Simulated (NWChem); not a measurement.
# ClNO (nitrosyl chloride) at r2SCAN/def2-SVP

Aim: the electronic atomisation energy of ClNO (nitrosyl chloride) at r2SCAN/def2-SVP, from 4 runs. 

The results are computed with NWChem 7.3.0.

## 1. Starting point

ClNO has 3 atoms, charge 0, and is taken as a singlet. SMILES: `O=NCl`. The shape is that of a PBE0-D4/def2-TZVP optimisation.

Bond lengths: O1–N2 1.127 Å, N2–Cl3 1.944 Å. Angles: O1–N2–Cl3 113.9°.

## 2. The energy at r2SCAN/def2-SVP (run 1)

clno.nw reads:

```
start clno
memory stack 880 mb heap 220 mb global 1100 mb
geometry noautosym nocenter noautoz
  O      1.000080    -0.338330     0.513880
  N      0.052050    -0.599550    -0.035840
  Cl    -1.052130     0.937900    -0.478040
end
basis "ao basis" spherical bse
  * library def2-SVP
end
dft
  xc r2scan
  grid fine
  convergence energy 1e-08
  iterations 100
  mulliken
  noprint "final vectors analysis"
end
task dft
```

Run with:

```sh
$ nwchem clno.nw > clno.out
```

The program printed:

```text
Northwest Computational Chemistry Package (NWChem) 7.3.0
             --------------------------------------------------------

           Job information
           ---------------

    nwchem branch   = 7.3.0
    use scalapack   = T
    input           = clno.nw
    prefix          = clno.
    data base       = ./clno.db
    status          = startup
    nproc           =        1

           Memory information
           ------------------

    heap     =     28835836 doubles =      220.0 Mbytes
    stack    =    115343361 doubles =      880.0 Mbytes
    global   =    144179200 doubles =     1100.0 Mbytes (distinct from heap & stack)
    total    =    288358397 doubles =     2200.0 Mbytes
    verify   = yes
    hardfail = no

[... 32 lines left out ...]
            Nuclear Dipole moment (a.u.)
[... 72 lines left out ...]
          Convergence on energy requested:  1.00D-08
[... 21 lines left out ...]
          Spatial weights used:  Erf1
[... 4 lines left out ...]
          total energy or number of iterations.
[... 28 lines left out ...]
 2-e energy   =     308.443811
[... 41 lines left out ...]
      One electron energy =     -983.296830212168
[... 2 lines left out ...]
 Nuclear repulsion energy =       86.249468709643
[... 25 lines left out ...]
 center of mass
 --------------
 x =  -0.58369194 y =   0.55237800 z =  -0.26175639

 moments of inertia (a.u.)
 ------------------
         153.771975128226         123.167306200078         -82.143003303079
         123.167306200078         212.597862845744          55.451391722669
         -82.143003303079          55.451391722669         287.903013766911

     Multipole analysis of the density
     ---------------------------------

     L   x y z        total         alpha         beta         nuclear
     -   - - -        -----         -----         ----         -------
     0   0 0 0     -0.000000    -16.000000    -16.000000     32.000000

     1   1 0 0      0.442755      9.217626      9.217626    -17.992497
[... 8 lines of this table left out ...]
     2   0 0 2    -16.631890    -19.040656    -19.040656     21.449422

 Task  times  cpu:        7.5s     wall:        7.5s
 Total times  cpu:        7.5s     wall:        7.5s
```

Wall time 8.1 s (1 thread of Intel Xeon 6975P-C (Granite Rapids), shared host); peak memory 0.11 GiB.

## 3. The Cl atom, same level (run 2)

mymol.nw reads:

```
start mymol
title "nitrosyl chloride"
memory total 2200 mb
geometry noautosym nocenter noautoz
Cl     0.000000     0.000000     0.000000
end
basis "ao basis" spherical bse
Cl library def2-SVP
end
dft
xc r2scan
mult 2
grid fine
convergence energy 1e-08
iterations 100
mulliken
noprint "final vectors analysis"
end
task dft energy
```

Run with:

```sh
$ nwchem mymol.nw > mymol.out
```

The program printed:

```text
Northwest Computational Chemistry Package (NWChem) 7.3.0
             --------------------------------------------------------

           Job information
           ---------------

    nwchem branch   = 7.3.0
    use scalapack   = T
    input           = mymol.nw
    prefix          = mymol.
    data base       = ./mymol.db
    status          = startup
    nproc           =        1

           Memory information
           ------------------

    heap     =     72089598 doubles =      550.0 Mbytes
    stack    =     72089595 doubles =      550.0 Mbytes
    global   =    144179200 doubles =     1100.0 Mbytes (distinct from heap & stack)
    total    =    288358393 doubles =     2200.0 Mbytes
    verify   = yes
    hardfail = no

[... 31 lines left out ...]
            Nuclear Dipole moment (a.u.)
[... 52 lines left out ...]
          Convergence on energy requested:  1.00D-08
[... 19 lines left out ...]
          Spatial weights used:  Erf1
[... 4 lines left out ...]
          total energy or number of iterations.
[... 28 lines left out ...]
 2-e energy   =     175.711833
[... 39 lines left out ...]
      One electron energy =     -634.864086944117
[... 2 lines left out ...]
 Nuclear repulsion energy =        0.000000000000
[... 29 lines left out ...]
     ------------------------------------------
      Spin Density - Lowdin Population Analysis
     ------------------------------------------

    Atom       Charge   Shell Charges
 -----------   ------   -------------------------------------------------------
    1 Cl  17     1.00   0.00  0.00  0.01 -0.01  0.03  0.40  0.57  0.00

   alpha - beta orbital overlaps
   -----------------------------

   alpha      1      2      3      4      5      6      7      8      9     10
    beta      1      2      3      5      4      6      9      8      7     10
 overlap   1.000  1.000  1.000  0.778  0.778  0.998  1.000  0.994  0.994  0.999

   alpha     11     12     13     14     15     16     17     18
    beta     15     14     13     11     12     18     16     17
 overlap   0.998  0.993  0.993  0.895  0.895  1.000  0.946  0.946

     --------------------------
     Expectation value of S2:
     --------------------------
      <S2> =      0.7531 (Exact =     0.7500)

 Task  times  cpu:        0.3s     wall:        0.3s
 Total times  cpu:        0.3s     wall:        0.3s
```

Run time: 0.9 s. Hardware: 1 thread of Intel Xeon 6975P-C (Granite Rapids), shared host; peak memory 0.1 GiB.

Run 3 isn't shown in full; the table further down has it.

## 4. The O atom (run 4)

m1.nw reads:

```
start m1
memory stack 880 mb heap 220 mb global 1100 mb

geometry units angstroms noautosym nocenter noautoz
 O      0.000000     0.000000     0.000000
end

basis spherical bse
 * library def2-SVP
end

dft
 xc r2scan
 mult 3
 grid fine
 convergence energy 1e-08
 maxiter 100
 mulliken
 noprint "final vectors analysis"
end

task dft energy
```

Run the same way, it converges to -74.96359 Eh (log not shown).

## 5. Overview of the runs

```tsv
run	level	partner	energy (Eh)	wall time
1	r2SCAN/def2-SVP	base	-589.753134	8.1 s
2	U-r2SCAN/def2-SVP	atoms	-459.959986	0.9 s
3	U-r2SCAN/def2-SVP	atoms	-54.515394	0.7 s
4	U-r2SCAN/def2-SVP	atoms	-74.963588	0.72 s
```

## 6. Outcome

At r2SCAN/def2-SVP:

| quantity | value |
| --- | --- |
| O atom: total energy | -74.96359 Eh |
| O atom: ⟨S²⟩ | 2.003 |
| electronic atomisation energy | 8.549 eV |

In words: Taking the molecule apart into free atoms costs 8.55 eV (825 kJ/mol), before zero-point energy and without spin-orbit coupling. All runs together took 10 s, the longest 8.1 s.
